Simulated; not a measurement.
# Cl on a two-dimensional sheet of ZrSe₂ of the 1H type: a probe moved over the surface at fixed height

Aim: map the energy of Cl on a two-dimensional sheet of ZrSe₂ of the 1H type (3 atoms of substrate and one adsorbate in a 1 × 1 cell) over two coordinates, and find its wells, ridges and stiffness.

Computed with an electronic-structure code (DFT PBE+D3(BJ), scalar-relativistic, plane waves, PAW, unless a step's input says otherwise).

3 further runs of the same task are left out: 1 that didn't finish, 2 set aside as unsound or not needed.

### Step 1. The structure to begin with

The structure is trigonal, space group P3m1 (No. 156). Conventional cell: a = 3.664 Å, b = 3.664 Å, c = 20.686 Å, α = 90.00°, β = 90.00°, γ = 120.00°. Zr (site symmetry 3m) is surrounded by 6 Se at 2.71 Å. Se (site symmetry 3m) is surrounded by 3 Zr at 2.71 Å. Cl (site symmetry 3m) is surrounded by 6 Cl at 3.66 Å and 3 Se at 3.92 Å.

Coordinates:

```
Zr Se Cl
1.0
     3.66431    0.00000    0.00000
    -1.83216    3.17339    0.00000
     0.00000    0.00000   20.68589
Zr Se Cl
1 2 1
Direct
  0.00000 0.00000 0.27521
  0.33333 0.66667 0.35705
  0.33333 0.66667 0.19337
  0.66667 0.33333 0.51658
```


### Step 2. Plan of the scan

Atoms count from 1 in the order of the input.

Cl is moved over the surface cell at a fixed height above a rigid substrate; the origin of the map has the adsorbate above Se2; the height is held at 3.30 Å.

The axes are (1) position of Cl4 along the first surface vector, from above Se2: 6 values from 0.000 to 0.833, periodic; (2) position of Cl4 along the second surface vector, from above Se2: 6 values from 0.000 to 0.833, periodic.

Nothing else is relaxed. Points are written as (first, second).

The two vectors of the plane (Å): (3.664, 0.000, 0.000); (-1.832, 3.173, 0.000).

Below, 8 of the grid's runs; all are launched alike.

### Step 3. The run at (0/6, 0/6) of the map's two axes

A dipole layer in the vacuum cancels the field that periodic copies would set up if the slab's two faces differ.

File input.yaml:

```yaml
crystal:
  lattice:
    - [3.6643111555, 0.0, 0.0]
    - [-1.8321555777, 3.1733865481, 0.0]
    - [0.0, 0.0, 20.6858893648]
  atoms:
    - { symbol: Zr, position: [0.0, 0.0, 0.2752090849] }
    - { symbol: Se, position: [0.3333333333, 0.6666666667, 0.3570496407] }
    - { symbol: Se, position: [0.3333333333, 0.6666666667, 0.1933685291] }
    - { symbol: Cl, position: [0.3333333333, 0.6666666667, 0.5165786772], spin: 1.0 }
basis:
  ecutwfc: 420
kpoints:
  mp_grid: { grid: [9, 9, 1] }
hamiltonian:
  xc: pbe
  pseudopotentials: { kind: paw, paw: { folder: soft_1 } }
  dispersion: d3bj
scf:
  occupations: { method: gaussian, width: 0.05 }
output:
  forces: true
  eigenvalues: true
  populations: true
magnetization:
  spin_polarized: true
efield:
  axis: 3
  dipole_correction: true
  ramp_width: 0.04
```

Command:

```
> dft run input.yaml --threads 1 --pin off --max-ram 3072MiB --backend cpu --events-out ev --progress --plain --runs-dir out
```

Standard output, shortened:

```text
Warning: RAYON_NUM_THREADS=1 ignored (pool sized by the plan → 1); use --threads N
[...]
Pseudopotentials: kind: paw
Pseudopotential: Zr, paw, valence charge 12, recommended cutoff 420 eV (normal), <dir>
Pseudopotential: Se, paw, valence charge 16, recommended cutoff 420 eV (normal), <dir>
Pseudopotential: Cl, paw, valence charge 7, recommended cutoff 420 eV (normal), <dir>
Functional definition: PBE
[...]
Crystal: 4 atoms, lattice volume = 240.541 Å³
Basis set: ecut = 420 eV, 4665 PW (Γ), exchange–correlation on 50×50×288 points (8 copies of the dense FFT grid, shifted against one another)
Bands: 32, of which v1, the nominal top of the filled ones, is band 26 counted from 1 (25 counted from 0)
Symmetry: 6 space group operations
k-points: 12 of 81 (time reversal used)
[...]
Starting moments: Σ|m| = 1 μB on 1 of 4 sites
[...]
SCF iter   1: F=—  HF=-16205.529703 eV  |F-HF|=—  |Δ(HF+E_count)|=         —  Δρ=1.06e-2 (↑1.06e-2 ↓1.04e-2)  dr2=2.12e0  dr2_m=1.52e-2  M=0.996 μB ∫|m|=1.002 μB  β_m=1.00  ethr=3.10e-3  p=0.000 e·Å  D=2.58e-6 V/Å  ΔV_dip=-0.00 eV  dr2_dipole=4.37e-1  V_vac-E_F(+/−)=7.31/7.31 eV  [...]
spin=Collinear: LDOS preconditioning applied to the charge; magnetization (m = ρ↑ − ρ↓) channel mixes plain (no charge-response kernel on spin).
[...]
density mixer auto → msr1: a metal under ldos (density of states about μ 1.27 of a free-electron gas's, 42 screened modes)
[...]
SCF iter  13: F=-16205.133740 eV  HF=-16205.133740 eV  |F-HF|=1.12e-9  |Δ(HF+E_count)|=   7.35e-9  Δρ=2.73e-7 (↑2.57e-7 ↓2.73e-7)  dr2=1.23e-9  dr2_m=3.42e-11  M=1.000 μB ∫|m|=1.039 μB  ethr=2.66e-11  p=-0.137 e·Å  D=-1.03e-1 V/Å  ΔV_dip=2.13 eV  dr2_dipole=2.20e-10  [...]
SCF converged after 13 iterations
Magnetization: 1.0000 μB (26.0000 up, 25.0000 down)
Absolute magnetization: 1.0364 μB (∫|ρ↑−ρ↓|, with the PAW one-centre terms)
Spin contamination: 0.0060 ħ² per cell (⟨S²⟩ above its minimum at these occupations)
Per-site moments (μB) at R_I (Å): [(-0.006157967701054035, 1.1176989592982036), (0.06227198541529957, 1.1176989592982036), (0.042894093653641684, 1.1176989592982036), (0.8295720033778213, 1.3612499997987575)]
Free energy (F): -16205.133740 eV
[...]
E sigma→0 (E₀):  -16205.128095 eV
Entropy (-TS):   -0.011291 eV (-2.823 meV/atom)
Fermi energy:    -1.344206 eV
Dipole field:    D = -0.102893 V/Å  (p = -0.136777 e·Å, saw-weighted, corrected)
Work function:   Φ+ = 8.0467 eV   Φ− = 5.9183 eV
Levels:          The Fermi level and band energies are counted from a zero that moves with the ramp; work functions are not
[...]
--- Forces (eV/Å), atoms counted from 1 ---
  atom   1  Zr     0.00000000    -0.00000000     0.27865370
  atom   2  Se     0.00000000    -0.00000000    -0.09928743
  atom   3  Se     0.00000000    -0.00000000    -0.04818594
  atom   4  Cl    -0.00000000    -0.00000000    -0.13118916
[...]
--- Band table (eV; the first three rows and the last of 24) ---
[...]
--- Löwdin populations: 4 sites ---
  site symbol       q [e]    m [muB]
     0     Zr     11.3371    -0.0198
     1     Se     16.1580     0.0843
     2     Se     16.2638     0.0665
     3     Cl      7.0877     0.8702
  spilling = 0.003009 (of n_electrons = 51.000000)
```

Wall time 31 s (1 thread of Arm Neoverse V1, shared host); peak memory 0.5 GiB.

From the log: work function 8.05 eV (top face), 5.92 eV (bottom face); dipole along +c -0.137 e·Å per cell.

### Step 4. Grid point (0/6, 2/6) of the map's two axes

input.yaml: that of step 3 with these lines changed.

```diff
@@ -9,3 +9,3 @@
     - { symbol: Se, position: [0.3333333333, 0.6666666667, 0.1933685291] }
-    - { symbol: Cl, position: [0.3333333333, 0.6666666667, 0.5165786772], spin: 1.0 }
+    - { symbol: Cl, position: [0.3333333333, 1.0, 0.5165786772], spin: 1.0 }
 basis:
```

Command:

```
> dft run input.yaml --threads 1 --pin off --max-ram 3072MiB --backend cpu --events-out ev --progress --plain --runs-dir out
```

Standard output, shortened:

```text
Warning: RAYON_NUM_THREADS=1 ignored (pool sized by the plan → 1); use --threads N
[...]
[... 5 set-up lines as earlier in the session ...]
[...]
Crystal: 4 atoms, lattice volume = 240.541 Å³
Basis set: ecut = 420 eV, 4665 PW (Γ), exchange–correlation on 50×50×288 points (8 copies of the dense FFT grid, shifted against one another)
Bands: 32, of which v1, the nominal top of the filled ones, is band 26 counted from 1 (25 counted from 0)
Symmetry: 1 space group operations
k-points: 41 of 81 (time reversal used)
[...]
Starting moments: Σ|m| = 1 μB on 1 of 4 sites
[...]
Free energy (F): -16205.151305 eV
[...]
E sigma→0 (E₀):  -16205.149095 eV
Entropy (-TS):   -0.004421 eV (-1.105 meV/atom)
Fermi energy:    -1.472336 eV
Dipole field:    D = -0.104469 V/Å  (p = -0.138872 e·Å, saw-weighted, corrected)
Work function:   Φ+ = 8.1978 eV   Φ− = 6.0367 eV
Levels:          The Fermi level and band energies are counted from a zero that moves with the ramp; work functions are not
[...]
--- Forces (eV/Å), atoms counted from 1 ---
  atom   1  Zr     0.00302289    -0.02201698     0.23348910
  atom   2  Se     0.00972896    -0.01166628    -0.06737102
  atom   3  Se    -0.01139288     0.01614140    -0.03091705
  atom   4  Cl    -0.00135936     0.01754234    -0.13520166
[...]
--- Band table (eV; the first three rows and the last of 82) ---
[...]
--- Löwdin populations: 4 sites ---
  site symbol       q [e]    m [muB]
     0     Zr     11.3282    -0.0127
     1     Se     16.1678     0.0629
     2     Se     16.2659     0.0590
     3     Cl      7.0847     0.8872
  spilling = 0.003008 (of n_electrons = 51.000000)
```

Wall time 94 s (1 thread of Arm Neoverse V1, shared host); peak memory 0.73 GiB.

This gives work function 8.20 eV (top face), 6.04 eV (bottom face); dipole along +c -0.139 e·Å per cell.

### Step 5. Grid point (2/6, 4/6) of the map's two axes

input.yaml: that of step 4 with these lines changed.

```diff
@@ -9,3 +9,3 @@
     - { symbol: Se, position: [0.3333333333, 0.6666666667, 0.1933685291] }
-    - { symbol: Cl, position: [0.3333333333, 1.0, 0.5165786772], spin: 1.0 }
+    - { symbol: Cl, position: [0.6666666667, 1.3333333333, 0.5165786772], spin: 1.0 }
 basis:
@@ -24,2 +24,6 @@
   populations: true
+  write_density: true
+  write_potential: true
+  elf: true
+  volumetric_format: npy
 magnetization:
```

Command:

```
> dft run input.yaml --threads 1 --pin off --max-ram 3072MiB --backend cpu --events-out ev --progress --plain --runs-dir out
```

Standard output, shortened:

```text
Warning: RAYON_NUM_THREADS=1 ignored (pool sized by the plan → 1); use --threads N
[...]
[... 5 set-up lines as earlier in the session ...]
[...]
Crystal: 4 atoms, lattice volume = 240.541 Å³
Basis set: ecut = 420 eV, 4665 PW (Γ), exchange–correlation on 50×50×288 points (8 copies of the dense FFT grid, shifted against one another)
Bands: 32, of which v1, the nominal top of the filled ones, is band 26 counted from 1 (25 counted from 0)
[... 1 set-up line as earlier in the session ...]
k-points: 12 of 81 (time reversal used)
[...]
Starting moments: Σ|m| = 1 μB on 1 of 4 sites
[...]
WARN: The input density's exchange-correlation potential varies sharply where the density is thin. Do not read a vacuum level from v_tot or v_xc, or from such a field of the output density. On a cell that repeats whose density bears no net charge and no dipole along the vacuum's axis use [...]
Per-site moments (μB) at R_I (Å): [(-0.004460623664664643, 1.1176989592982036), (0.03561756936952673, 1.1176989592982036), (0.029771742866106152, 1.1176989592982036), (0.8769352373363722, 1.5115283516595373)]
Free energy (F): -16205.162640 eV
[...]
E sigma→0 (E₀):  -16205.160543 eV
Entropy (-TS):   -0.004194 eV (-1.048 meV/atom)
Fermi energy:    -1.523884 eV
Dipole field:    D = -0.103618 V/Å  (p = -0.137741 e·Å, saw-weighted, corrected)
Work function:   Φ+ = 8.2392 eV   Φ− = 6.0958 eV
Levels:          The Fermi level and band energies are counted from a zero that moves with the ramp; work functions are not
[...]
--- Forces (eV/Å), atoms counted from 1 ---
  atom   1  Zr     0.00000000    -0.00000000     0.23429676
  atom   2  Se     0.00000000    -0.00000000    -0.04319443
  atom   3  Se     0.00000000    -0.00000000    -0.03814201
  atom   4  Cl     0.00000000    -0.00000000    -0.15293910
[...]
--- Band table (eV; the first three rows and the last of 24) ---
[...]
--- Löwdin populations: 4 sites ---
  site symbol       q [e]    m [muB]
     0     Zr     11.3263    -0.0120
     1     Se     16.1710     0.0497
     2     Se     16.2662     0.0471
     3     Cl      7.0833     0.8917
  spilling = 0.003004 (of n_electrons = 51.000000)
```

Wall time 31 s (1 thread of Arm Neoverse V1, shared host); peak memory 0.49 GiB.

From the log: work function 8.24 eV (top face), 6.10 eV (bottom face); dipole along +c -0.138 e·Å per cell.

Per atom:

```csv
atom,moment in the atom's sphere (μB),Löwdin electrons
Zr1,0.00,11.33
Se2,0.04,16.17
Se3,0.03,16.27
Cl4,0.88,7.08
```

The Löwdin counts miss 0.15 of the 51 electrons, which the atomic orbitals do not span, so they are no charges.

Density in a lattice plane of the grid's cell (edges 3.66 and 20.69 Å, at 0.667 of the third edge), which holds Se.

Ten even steps from ' ' (0.00 e/Å³) to '@' (40.95 e/Å³):
```
            
            
            
            
            
            
            
            
            
            
            
            
    @@      
            
            
    @@      
            
            
            
            
```
Columns run along the first of these edges and rows up along the second, over one cell in 6 and 20 even steps from the bottom left corner. Atoms in the plane (fractional): Se at (0.33, 0.36), Se at (0.33, 0.19).

ELF in the same plane.

Values, 12 rows by 6 columns:
```
0.00 0.00 0.00 0.00 0.00 0.00
0.00 0.00 0.00 0.00 0.00 0.00
0.00 0.00 0.00 0.00 0.00 0.00
0.00 0.00 0.00 0.00 0.00 0.00
0.19 0.02 0.00 0.02 0.20 0.35
0.63 0.11 0.02 0.13 0.61 0.76
0.16 0.71 0.82 0.70 0.17 0.01
0.65 0.74 0.42 0.73 0.64 0.14
0.19 0.56 0.57 0.56 0.18 0.15
0.63 0.81 0.69 0.81 0.62 0.07
0.03 0.22 0.33 0.22 0.03 0.00
0.00 0.00 0.00 0.00 0.00 0.00
```
Columns run along the first of these edges and rows up along the second, over one cell in 6 and 12 even steps from the bottom left corner. Atoms in the plane (fractional): Se at (0.33, 0.36), Se at (0.33, 0.19).

Both are smooth fields of the valence electrons: close to the nuclei they are not physical.

Spin density (up less down) in a lattice plane of the grid's cell (edges 3.66 and 20.69 Å, at 0.667 of the third edge), which holds Se.

Ten even steps from '0' (0.00 e/Å³) to '9' (0.06 e/Å³):
```
000000
000000
000000
000000
000000
000000
000000
000000
200124
510159
000000
012100
010100
011100
001000
010100
012100
000000
000000
000000
```
Columns run along the first of these edges and rows up along the second, over one cell in 6 and 20 even steps from the bottom left corner. Atoms in the plane (fractional): Se at (0.33, 0.36), Se at (0.33, 0.19).

The highest ELF values outside the cores: 0.92 beside Cl, off the lines to its neighbours, 0.9 Å from Cl; 0.91 in the shell around Cl, 0.7 Å from Cl; 0.87 beside Se, off the lines to its neighbours, 1.0 Å from Se.

### Step 6. Grid point (4/6, 2/6) of the map's two axes

input.yaml: that of step 5 with these lines changed.

```diff
@@ -9,3 +9,3 @@
     - { symbol: Se, position: [0.3333333333, 0.6666666667, 0.1933685291] }
-    - { symbol: Cl, position: [0.6666666667, 1.3333333333, 0.5165786772], spin: 1.0 }
+    - { symbol: Cl, position: [1.0, 1.0, 0.5165786772], spin: 1.0 }
 basis:
@@ -24,6 +24,2 @@
   populations: true
-  write_density: true
-  write_potential: true
-  elf: true
-  volumetric_format: npy
 magnetization:
```

Command:

```
> dft run input.yaml --threads 1 --pin off --max-ram 3072MiB --backend cpu --events-out ev --progress --plain --runs-dir out
```

Standard output, shortened:

```text
Warning: RAYON_NUM_THREADS=1 ignored (pool sized by the plan → 1); use --threads N
[...]
[... 5 set-up lines as earlier in the session ...]
[...]
Crystal: 4 atoms, lattice volume = 240.541 Å³
Basis set: ecut = 420 eV, 4665 PW (Γ), exchange–correlation on 50×50×288 points (8 copies of the dense FFT grid, shifted against one another)
Bands: 32, of which v1, the nominal top of the filled ones, is band 26 counted from 1 (25 counted from 0)
[... 1 set-up line as earlier in the session ...]
k-points: 12 of 81 (time reversal used)
[...]
Starting moments: Σ|m| = 1 μB on 1 of 4 sites
[...]
Free energy (F): -16205.153738 eV
[...]
E sigma→0 (E₀):  -16205.151723 eV
Entropy (-TS):   -0.004031 eV (-1.008 meV/atom)
Fermi energy:    -1.528422 eV
Dipole field:    D = -0.104693 V/Å  (p = -0.139169 e·Å, saw-weighted, corrected)
Work function:   Φ+ = 8.2573 eV   Φ− = 6.0916 eV
Levels:          The Fermi level and band energies are counted from a zero that moves with the ramp; work functions are not
[...]
--- Forces (eV/Å), atoms counted from 1 ---
  atom   1  Zr     0.00000000    -0.00000000     0.21995729
  atom   2  Se     0.00000000    -0.00000000    -0.06183107
  atom   3  Se     0.00000000    -0.00000000    -0.03050989
  atom   4  Cl    -0.00000000     0.00000000    -0.12757687
[...]
--- Band table (eV; the first three rows and the last of 24) ---
[...]
--- Löwdin populations: 4 sites ---
  site symbol       q [e]    m [muB]
     0     Zr     11.3243    -0.0102
     1     Se     16.1727     0.0451
     2     Se     16.2666     0.0439
     3     Cl      7.0832     0.8952
  spilling = 0.003006 (of n_electrons = 51.000000)
```

It took 29 s on 1 thread of Arm Neoverse V1, shared host; peak memory 0.49 GiB.

From the log: work function 8.26 eV (top face), 6.09 eV (bottom face); dipole along +c -0.139 e·Å per cell.

### Step 7. Point (0/6, 1/6) of the map's two axes

input.yaml: that of step 6 with these lines changed.

```diff
@@ -9,3 +9,3 @@
     - { symbol: Se, position: [0.3333333333, 0.6666666667, 0.1933685291] }
-    - { symbol: Cl, position: [1.0, 1.0, 0.5165786772], spin: 1.0 }
+    - { symbol: Cl, position: [0.3333333333, 0.8333333333, 0.5165786772], spin: 1.0 }
 basis:
```

Command:

```
> dft run input.yaml --threads 1 --pin off --max-ram 3072MiB --backend cpu --events-out ev --progress --plain --runs-dir out
```

Standard output, shortened:

```text
[...]
SCF converged after 13 iterations
Magnetization: 0.9999 μB (26.0000 up, 25.0000 down)
Absolute magnetization: 1.0287 μB (∫|ρ↑−ρ↓|, with the PAW one-centre terms)
Spin contamination: 0.0040 ħ² per cell (⟨S²⟩ above its minimum at these occupations)
Per-site moments (μB) at R_I (Å): [(-0.004644862345283126, 1.1176989592218591), (0.05536502584987144, 1.1176989592218591), (0.04149897895355834, 1.1176989592218591), (0.8406402026336345, 1.3843648181096522)]
Free energy (F): -16205.139880 eV
[...]
E sigma→0 (E₀):  -16205.136060 eV
Entropy (-TS):   -0.007641 eV (-1.910 meV/atom)
Fermi energy:    -1.389325 eV
Dipole field:    D = -0.103816 V/Å  (p = -0.138004 e·Å, saw-weighted, corrected)
Work function:   Φ+ = 8.1052 eV   Φ− = 5.9577 eV
Levels:          The Fermi level and band energies are counted from a zero that moves with the ramp; work functions are not
[...]
--- Forces (eV/Å), atoms counted from 1 ---
  atom   1  Zr     0.01098751    -0.02228577     0.25617210
  atom   2  Se     0.00871977    -0.01162069    -0.08875951
  atom   3  Se    -0.01445243     0.01626302    -0.03926337
  atom   4  Cl    -0.00525457     0.01764320    -0.12815354
[...]
--- Band table (eV; the first three rows and the last of 82) ---
[...]
--- Löwdin populations: 4 sites ---
  site symbol       q [e]    m [muB]
     0     Zr     11.3336    -0.0155
     1     Se     16.1616     0.0754
     2     Se     16.2647     0.0647
     3     Cl      7.0866     0.8760
  spilling = 0.003010 (of n_electrons = 51.000000)
```

Wall time 1.7 min (1 thread of Arm Neoverse V1, shared host); peak memory 0.73 GiB.

Read from this run: work function 8.11 eV (top face), 5.96 eV (bottom face); dipole along +c -0.138 e·Å per cell.

### Step 8. The run at (0/6, 3/6) of the map's two axes

input.yaml: that of step 7 with these lines changed.

```diff
@@ -9,3 +9,3 @@
     - { symbol: Se, position: [0.3333333333, 0.6666666667, 0.1933685291] }
-    - { symbol: Cl, position: [0.3333333333, 0.8333333333, 0.5165786772], spin: 1.0 }
+    - { symbol: Cl, position: [0.3333333333, 1.1666666667, 0.5165786772], spin: 1.0 }
 basis:
```

Command:

```
> dft run input.yaml --threads 1 --pin off --max-ram 3072MiB --backend cpu --events-out ev --progress --plain --runs-dir out
```

Standard output, shortened:

```text
[...]
SCF converged after 12 iterations
Magnetization: 0.9852 μB (25.9926 up, 25.0074 down)
Absolute magnetization: 1.0073 μB (∫|ρ↑−ρ↓|, with the PAW one-centre terms)
Spin contamination: 0.0038 ħ² per cell (⟨S²⟩ above its minimum at these occupations)
Per-site moments (μB) at R_I (Å): [(-0.0040307223719351516, 1.117698959280624), (0.038610891056680086, 1.117698959280624), (0.032735575210131394, 1.117698959280624), (0.8765393508101746, 1.5115283516571183)]
Free energy (F): -16205.156475 eV
[...]
E sigma→0 (E₀):  -16205.154525 eV
Entropy (-TS):   -0.003899 eV (-0.975 meV/atom)
Fermi energy:    -1.509581 eV
Dipole field:    D = -0.104420 V/Å  (p = -0.138807 e·Å, saw-weighted, corrected)
Work function:   Φ+ = 8.2348 eV   Φ− = 6.0748 eV
Levels:          The Fermi level and band energies are counted from a zero that moves with the ramp; work functions are not
[...]
--- Forces (eV/Å), atoms counted from 1 ---
  atom   1  Zr    -0.00862444    -0.00497932     0.22844993
  atom   2  Se     0.00101336     0.00058506    -0.05703823
  atom   3  Se     0.00095950     0.00055397    -0.03152456
  atom   4  Cl     0.00665164     0.00384033    -0.13987127
[...]
--- Band table (eV; the first three rows and the last of 50) ---
[...]
--- Löwdin populations: 4 sites ---
  site symbol       q [e]    m [muB]
     0     Zr     11.3261    -0.0115
     1     Se     16.1705     0.0539
     2     Se     16.2663     0.0516
     3     Cl      7.0838     0.8916
  spilling = 0.003006 (of n_electrons = 51.000000)
```

Run time: 57 s. Hardware: 1 thread of Arm Neoverse V1, shared host; peak memory 0.6 GiB.

From the log: work function 8.23 eV (top face), 6.07 eV (bottom face); dipole along +c -0.139 e·Å per cell.

(Part 1 of 2 ends here.)
